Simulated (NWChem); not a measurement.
System: C3H4N2, triplet; SMILES of the neutral closed-shell parent c1cn[nH]c1

```xyz
9

C     -0.5354     1.1008     0.0815
C      0.7934     0.8579     0.0123
N      1.0780    -0.4938    -0.1057
N     -0.0915    -1.1378     0.2039
C     -1.1786    -0.2390    -0.0492
H     -1.0486     2.0579     0.1516
H      1.6243     1.5643     0.0135
H     -0.1389    -2.0705    -0.1939
H     -1.8194    -0.4488    -0.9260
```
Atoms are numbered in this order, from 1.

Computed with NWChem. Spin-unrestricted. The geometry was optimised at PBE0/def2-SVP, spin-unrestricted. This spin state was assumed; another may lie lower. No stability test was run on the SCF state. Level MN15/def2-SVP: energy and gradient on several grids; changes count from the extra-fine grid, which is no exact limit either.

Question: Which is the coarsest grid (fine; xfine; coarse; medium; xcoarse) from which on the energy stays within 500 μHa and each gradient component within 500 μHa/bohr of xfine?

Answer: coarse.
```csv
grid,size of the energy change (μHa),largest change of a gradient component (μHa/bohr),"time, medium = 1 (rough)"
xcoarse,10000,2000,about 1
coarse,200,100,about 1
medium,< 10,100,about 1
fine,< 10,< 30,about 1
xfine,< 10,< 30,3
```
